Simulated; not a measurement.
# Zr12Si12H: the cost of one run

Program: an electronic-structure code. Level of theory: DFT PBE, scalar-relativistic, plane waves, PAW. These are calculated values, not measurements.

1 further run of the same task is left out (set aside as unsound or not needed).

### 1 The system as given

Symmetry: Cmcm, No. 63, orthorhombic system. Conventional cell: a = 3.772 Å, b = 9.961 Å, c = 3.770 Å, α = 90.00°, β = 90.00°, γ = 90.00°. Around Zr (site symmetry m2m) lie 7 Si at 2.75 to 2.92 Å. Around Si (site symmetry m2m) lie 2 Si at 2.45 Å and 7 Zr at 2.75 to 2.92 Å.

Structure file:

```
CELL_PARAMETERS angstrom
1.88577 -4.98073 0.00000
1.88577 4.98073 0.00000
0.00000 0.00000 3.77009
ATOMIC_POSITIONS crystal
Zr 0.35487 0.64513 0.75000
Zr 0.64513 0.35487 0.25000
Si 0.07859 0.92141 0.75000
Si 0.92141 0.07859 0.25000
```

It is the result of an earlier relaxation at this level (volume 17.71 Å³/atom; gap on the mesh: none (metal)).

### 2 Relaxing the first end

The supercell's rows are -1 -2 0; 2 1 0; 0 0 2 in vectors of the relaxed cell. Atom 25 is the H that will move.

input.yaml

```yaml
crystal:
  lattice:
    - [-5.6573052786, -4.9807332353, 0.0]
    - [5.6573052786, -4.9807332353, 0.0]
    - [0.0, 0.0, 7.5401892016]
  atoms:
    - { symbol: Zr, position: [0.3548665396, 0.3548665396, 0.375] }
    - { symbol: Zr, position: [0.3548665396, 0.3548665396, 0.875] }
    - { symbol: Zr, position: [0.688199873, 0.0215332063, 0.375] }
    - { symbol: Zr, position: [0.688199873, 0.0215332063, 0.875] }
    - { symbol: Zr, position: [0.0215332063, 0.688199873, 0.375] }
    - { symbol: Zr, position: [0.0215332063, 0.688199873, 0.875] }
    - { symbol: Zr, position: [0.6451334604, 0.6451334604, 0.125] }
    - { symbol: Zr, position: [0.6451334604, 0.6451334604, 0.625] }
    - { symbol: Zr, position: [0.9784667937, 0.311800127, 0.125] }
    - { symbol: Zr, position: [0.9784667937, 0.311800127, 0.625] }
    - { symbol: Zr, position: [0.311800127, 0.9784667937, 0.125] }
    - { symbol: Zr, position: [0.311800127, 0.9784667937, 0.625] }
    - { symbol: Si, position: [0.078593785, 0.078593785, 0.375] }
    - { symbol: Si, position: [0.078593785, 0.078593785, 0.875] }
    - { symbol: Si, position: [0.4119271183, 0.7452604517, 0.375] }
    - { symbol: Si, position: [0.4119271183, 0.7452604517, 0.875] }
    - { symbol: Si, position: [0.7452604517, 0.4119271183, 0.375] }
    - { symbol: Si, position: [0.7452604517, 0.4119271183, 0.875] }
    - { symbol: Si, position: [0.921406215, 0.921406215, 0.125] }
    - { symbol: Si, position: [0.921406215, 0.921406215, 0.625] }
    - { symbol: Si, position: [0.2547395483, 0.5880728817, 0.125] }
    - { symbol: Si, position: [0.2547395483, 0.5880728817, 0.625] }
    - { symbol: Si, position: [0.5880728817, 0.2547395483, 0.125] }
    - { symbol: Si, position: [0.5880728817, 0.2547395483, 0.625] }
    - { symbol: H, position: [0.5818857498, 0.9012185514, 0.1359190081] }
basis:
  ecutwfc: 420
  xc_grid: 2
kpoints:
  mp_grid: { grid: [3, 3, 3], shift: [0.0, 0.0, 0.0] }
hamiltonian:
  xc: pbe
scf:
  occupations: { method: gaussian, width: 0.1 }
output:
  forces: true
  stress: false
  eigenvalues: true
  write_density: true
  write_potential: true
  elf: true
  volumetric_format: npy
relax:
  adjacent_minimum: "off"
  f_tol: 0.02
  max_steps: 60
```

Launch:

```sh
> dft run input.yaml --threads 4 --pin off --max-ram 10240MiB --backend cpu --events-out ev --progress --plain --runs-dir out
```

**Question.** How long does this run take on 4 threads of Arm Neoverse V2, shared host, and how much memory does it need?

About 1.7 min, with a peak of 1.6 GiB.
